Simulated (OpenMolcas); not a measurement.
**A workflow on C13H11N (9-methylcarbazole)**

Aim: the energy (singlet C13H11N, HF/ANO-XS-MB), then the energy (singlet C13H11N, CASSCF(8,8)/ANO-XS-VDZ), then the energy (singlet C13H11N, CASPT2(8,8)/ANO-XS-VDZ), then the energy (doublet C13H11N+, CASPT2(7,8)/ANO-XS-VDZ) of C13H11N. 

The calculation is run with OpenMolcas 26.06.

**1. Starting point**

C13H11N has 25 atoms, charge 0, and is taken as a singlet. SMILES: `Cn1c2ccccc2c2ccccc21`. The coordinates come from a GFN2-xTB relaxation.

Some bond lengths: C1–N2 1.434 Å, N2–C3 1.374 Å, C3–C4 1.388 Å, C4–C5 1.382 Å, C5–C6 1.393 Å, C6–C7 1.380 Å, C3–C8 1.416 Å, C7–C8 1.389 Å, C8–C9 1.435 Å, C9–C10 1.389 Å, C10–C11 1.380 Å, C11–C12 1.393 Å, C12–C13 1.381 Å, N2–C14 1.374 Å, C9–C14 1.416 Å, C13–C14 1.388 Å. Some angles: C1–N2–C3 125.7°, C1–N2–C14 125.7°, C3–N2–C14 108.6°, N2–C3–C4 129.7°, N2–C3–C8 109.4°, C4–C3–C8 120.9°, C3–C4–C5 117.9°, C4–C5–C6 121.5°, C5–C6–C7 120.9°, C6–C7–C8 118.7°.

**2. The energy at HF/ANO-XS-MB (DKH2) (run 1)**

step1.input

```
* C13H11N Hartree-Fock
&GATEWAY
COORD
25
angstrom
C       -1.449920      -1.422310       1.782760
N       -0.667360      -0.659120       0.853830
C       -0.951270       0.614860       0.423510
C       -1.996740       1.457510       0.775640
C       -2.042690       2.709560       0.193330
C       -1.076810       3.122490      -0.721780
C       -0.037020       2.288650      -1.081000
C        0.031700       1.024980      -0.509520
C        0.939650      -0.076750      -0.650320
C        2.083310      -0.284280      -1.409930
C        2.731450      -1.499130      -1.312650
C        2.251660      -2.501770      -0.472670
C        1.116240      -2.319920       0.293000
C        0.461340      -1.099030       0.204730
H       -0.805450      -2.115550       2.322360
H       -2.232220      -1.993660       1.271570
H       -1.918950      -0.753460       2.503810
H       -2.757690       1.151390       1.477980
H       -2.847290       3.382470       0.451520
H       -1.149100       4.108490      -1.156180
H        0.709200       2.608240      -1.792920
H        2.453580       0.491320      -2.063490
H        3.622090      -1.680920      -1.895660
H        2.778050      -3.443710      -0.421370
H        0.754230      -3.110350       0.933460
BASIS
ANO-XS-MB
GROUP
NoSym
&SEWARD
RELATIVISTIC
R02E00
&SCF
PRORBITALS
0
```

Command:

```sh
$ export MOLCAS_MEM=1860
$ pymolcas step1.input > step1.log
```

What it wrote:

```text
--- Start Module: gateway ---
[...]
--- Stop Module: gateway /rc=_RC_ALL_IS_WELL_ ---
--- Start Module: seward ---
[...]
      Basis functions           81
--- Stop Module: seward /rc=_RC_ALL_IS_WELL_ ---
[...]
--- Start Module: scf ---
[...]
       Convergence after  12 Iterations
[...]
::    Total SCF energy                               -552.0323907764
[...]
      Total spin, S                                     0.0000000000
[...]
      Total electronic charge=   96.000000
      Total            charge=   -0.000000
[...]
      Dipole Moment (debye):
      Origin of the operator (angstrom)=    0.0772    0.0750   -0.0896
                   X= -1.1169E+00               Y= -1.0971E+00               Z=  1.3812E+00           Total=  2.0878E+00
      Quadrupole Moment (debye*angstrom):
[...]
--- Stop Module: scf /rc=_RC_ALL_IS_WELL_ ---
[...]
```

Run time: 8.4 s. Hardware: 1 thread of Arm Neoverse V1, shared host; peak memory 0.46 GiB.

**3. A single-point energy at CASSCF(8,8)/ANO-XS-VDZ (DKH2, RICD fitting) (run 2)**

step2.inp

```
* C13H11N CASSCF

&GATEWAY
 Coord
 25
 angstrom
 C       -1.449920      -1.422310       1.782760
 N       -0.667360      -0.659120       0.853830
 C       -0.951270       0.614860       0.423510
 C       -1.996740       1.457510       0.775640
 C       -2.042690       2.709560       0.193330
 C       -1.076810       3.122490      -0.721780
 C       -0.037020       2.288650      -1.081000
 C        0.031700       1.024980      -0.509520
 C        0.939650      -0.076750      -0.650320
 C        2.083310      -0.284280      -1.409930
 C        2.731450      -1.499130      -1.312650
 C        2.251660      -2.501770      -0.472670
 C        1.116240      -2.319920       0.293000
 C        0.461340      -1.099030       0.204730
 H       -0.805450      -2.115550       2.322360
 H       -2.232220      -1.993660       1.271570
 H       -1.918950      -0.753460       2.503810
 H       -2.757690       1.151390       1.477980
 H       -2.847290       3.382470       0.451520
 H       -1.149100       4.108490      -1.156180
 H        0.709200       2.608240      -1.792920
 H        2.453580       0.491320      -2.063490
 H        3.622090      -1.680920      -1.895660
 H        2.778050      -3.443710      -0.421370
 H        0.754230      -3.110350       0.933460
 Basis = ANO-XS-MB
 Group = NoSym

&SEWARD
 Relativistic = R02E00

&RASSCF
 FileOrb = $CurrDir/step1.ScfOrb
 Spin = 1
 Nactel = 8 0 0
 Inactive = 44
 Ras2 = 8
 OrbListing = Nothing
>>> COPY $Project.RunFile RUNFIL1
>>> COPY $Project.RasOrb INPORB

&GATEWAY
 Coord
 25
 angstrom
 C       -1.449920      -1.422310       1.782760
 N       -0.667360      -0.659120       0.853830
 C       -0.951270       0.614860       0.423510
 C       -1.996740       1.457510       0.775640
 C       -2.042690       2.709560       0.193330
 C       -1.076810       3.122490      -0.721780
 C       -0.037020       2.288650      -1.081000
 C        0.031700       1.024980      -0.509520
 C        0.939650      -0.076750      -0.650320
 C        2.083310      -0.284280      -1.409930
 C        2.731450      -1.499130      -1.312650
 C        2.251660      -2.501770      -0.472670
 C        1.116240      -2.319920       0.293000
 C        0.461340      -1.099030       0.204730
 H       -0.805450      -2.115550       2.322360
 H       -2.232220      -1.993660       1.271570
 H       -1.918950      -0.753460       2.503810
 H       -2.757690       1.151390       1.477980
 H       -2.847290       3.382470       0.451520
 H       -1.149100       4.108490      -1.156180
 H        0.709200       2.608240      -1.792920
 H        2.453580       0.491320      -2.063490
 H        3.622090      -1.680920      -1.895660
 H        2.778050      -3.443710      -0.421370
 H        0.754230      -3.110350       0.933460
 Basis = ANO-XS-VDZ
 Group = NoSym
 RICD

&SEWARD
 Relativistic = R02E00
>>> COPY $Project.RunFile RUNFIL2

&EXPBAS

&RASSCF
 FileOrb = $Project.ExpOrb
 Spin = 1
 Nactel = 8 0 0
 Inactive = 44
 Ras2 = 8
 OrbListing = Nothing
 OrbAppear = Compact
```

Command:

```sh
$ export MOLCAS_MEM=1860
$ pymolcas step2.inp > step2.log
```

What it wrote:

```text
--- Start Module: gateway ---
[...]
--- Stop Module: gateway /rc=_RC_ALL_IS_WELL_ ---
[...]
      Basis functions           81
[...]
      Number of active orbitals                  8
[...]
      Spin quantum number                      0.0
[...]
      Active orbitals                            8
[...]
      Number of CSFs                          1764
[...]
      Number of root(s) required                 1
[...]
      Convergence after 18 iterations
[...]
      printout of CI-coefficients larger than  0.05 for root  1
      energy=    -552.116890
      conf/sym  11111111     Coeff  Weight
             1  22220000  -0.92868 0.86244
            18  22202000   0.06651 0.00442
            20  22200200   0.07810 0.00610
            29  22udud00   0.12036 0.01449
            34  22udu00d  -0.05949 0.00354
            39  2u2dud00   0.05442 0.00296
[...]
      Natural orbitals and occupation numbers for root  1
      sym 1:   1.942916   1.937106   1.914209   1.916012   0.092363   0.077664   0.059528   0.060203
      ************************************************************************************************************************
      *                                                    Final results                                                     *
[...]
::    RASSCF root number  1 Total energy:   -552.11689029
[...]
      Basis functions          148
[...]
--- Start Module: expbas ---
[...]
--- Stop Module: expbas /rc=_RC_ALL_IS_WELL_ ---
--- Start Module: rasscf ---
[...]
      Convergence after 14 iterations
[...]
      Natural orbitals and occupation numbers for root  1
      sym 1:   1.945078   1.939705   1.922728   1.926403   0.083138   0.069514   0.057224   0.056210
      ************************************************************************************************************************
      *                                                    Final results                                                     *
[...]
::    RASSCF root number  1 Total energy:   -553.25721118
[...]
      Total electronic charge=   96.000000
      Total            charge=   -0.000000
[...]
      Dipole Moment (debye):
      Origin of the operator (angstrom)=    0.0772    0.0750   -0.0896
                   X= -9.6251E-01               Y= -9.4376E-01               Z=  1.1728E+00           Total=  1.7868E+00
      Quadrupole Moment (debye*angstrom):
[...]
--- Stop Module: rasscf /rc=_RC_ALL_IS_WELL_ ---
[...]
```

Run time: 35 s. Hardware: 1 thread of Arm Neoverse V1, shared host; peak memory 0.46 GiB.

Run 3 isn't shown in full; the table further down has it.

**4. The doublet cation: a single-point energy at CASPT2(7,8)/ANO-XS-VDZ (DKH2, RICD fitting, ipea shift 0.25 Eh, pt2 variant SS) (run 4)**

step4.inp

```
* C13H11N CASPT2
>>> EXPORT MOLCAS_PRINT=2

&gateway
 coord
 25
 angstrom
 C       -1.449920      -1.422310       1.782760
 N       -0.667360      -0.659120       0.853830
 C       -0.951270       0.614860       0.423510
 C       -1.996740       1.457510       0.775640
 C       -2.042690       2.709560       0.193330
 C       -1.076810       3.122490      -0.721780
 C       -0.037020       2.288650      -1.081000
 C        0.031700       1.024980      -0.509520
 C        0.939650      -0.076750      -0.650320
 C        2.083310      -0.284280      -1.409930
 C        2.731450      -1.499130      -1.312650
 C        2.251660      -2.501770      -0.472670
 C        1.116240      -2.319920       0.293000
 C        0.461340      -1.099030       0.204730
 H       -0.805450      -2.115550       2.322360
 H       -2.232220      -1.993660       1.271570
 H       -1.918950      -0.753460       2.503810
 H       -2.757690       1.151390       1.477980
 H       -2.847290       3.382470       0.451520
 H       -1.149100       4.108490      -1.156180
 H        0.709200       2.608240      -1.792920
 H        2.453580       0.491320      -2.063490
 H        3.622090      -1.680920      -1.895660
 H        2.778050      -3.443710      -0.421370
 H        0.754230      -3.110350       0.933460
 basis=ANO-XS-VDZ
 group=NoSym
 ricd

&seward
 relativistic=R02E00

&rasscf
 fileorb=$CurrDir/step2.RasOrb
 spin=2
 nactel=7 0 0
 inactive=44
 ras2=8
 orblisting=Nothing
 orbappear=Compact

&caspt2
 imaginary=0.2
```

Command:

```sh
$ export MOLCAS_MEM=1860
$ pymolcas step4.inp > step4.log
```

What it wrote:

```text
--- Start Module: gateway ---
[...]
--- Stop Module: gateway /rc=_RC_ALL_IS_WELL_ ---
[...]
      Basis functions          148
[...]
--- Start Module: rasscf ---
[...]
      Number of active orbitals                  8
[...]
      Spin quantum number                      0.5
[...]
      Active orbitals                            8
[...]
      Number of CSFs                          2352
[...]
      Number of root(s) required                 1
[...]
      Convergence after 23 iterations
[...]
      printout of CI-coefficients larger than  0.05 for root  1
      energy=    -552.990868
      conf/sym  11111111     Coeff  Weight
             1  222u0000  -0.93801 0.87987
            10  22ud0u00   0.08748 0.00765
            16  2u2d000u   0.07632 0.00583
            17  u22du000   0.07976 0.00636
            46  22uu0d00   0.05214 0.00272
           120  220u0200  -0.06626 0.00439
[...]
      Natural orbitals and occupation numbers for root  1
      sym 1:   1.931901   1.923418   1.938744   0.999549   0.071301   0.050529   0.024652   0.059906
      ************************************************************************************************************************
      *                                                    Final results                                                     *
[...]
::    RASSCF root number  1 Total energy:   -552.99086771
[...]
      Total electronic charge=   95.000000
      Total            charge=    1.000000
[...]
      Dipole Moment (debye):
      Origin of the operator (angstrom)=    0.0772    0.0750   -0.0896
                   X= -9.8241E-01               Y= -9.3951E-01               Z=  1.0999E+00           Total=  1.7486E+00
      Center of Charge (angstrom)
[...]
--- Stop Module: rasscf /rc=_RC_ALL_IS_WELL_ ---
[...]
--- Start Module: caspt2 ---
[...]
      E2 (Variational):          -1.1325414181
      Total energy:            -554.1234091308
[...]
      Reference weight:           0.68692
[...]
::    CASPT2 Root  1     Total energy:   -554.12340913
[...]
--- Stop Module: caspt2 /rc=_RC_ALL_IS_WELL_ ---
[...]
```

It took 54 s on 1 thread of Arm Neoverse V1, shared host; peak memory 0.15 GiB.

**5. Overview of the runs**

| run | level | integral approximation | active rule | partner | energy (Eh) | dipole moment (D) of the reference | wall time |
| --- | --- | --- | --- | --- | --- | --- | --- |
| 1 | HF/ANO-XS-MB (DKH2) | none | – | base | -552.032391 | 2.09 | 8.4 s |
| 2 | CASSCF(8,8)/ANO-XS-VDZ (DKH2, RICD fitting) | RICD | frontier window | base | -553.257211 | 1.79 | 35 s |
| 3 | CASPT2(8,8)/ANO-XS-VDZ (DKH2, RICD fitting, ipea shift 0.25 Eh, pt2 variant SS) | RICD | frontier window | base | -554.375041 | 1.79 | 38 s |
| 4 | CASPT2(7,8)/ANO-XS-VDZ (DKH2, RICD fitting, ipea shift 0.25 Eh, pt2 variant SS) | RICD | frontier window | cation | – | – | 54 s |

**6. Results**

```
                                                     quantity          value
                  run 3, CASPT2(8,8)/ANO-XS-VDZ: total energy  -554.37504 Eh
run 3, CASPT2(8,8)/ANO-XS-VDZ: dipole moment (CASSCF density)         1.79 D
```

What this shows: In run 1 the basis is minimal, so the values are rough. All runs together took 2.3 min, the longest 54 s. 1 of the 4 runs ended normally but are set aside, since settings or state are in doubt.
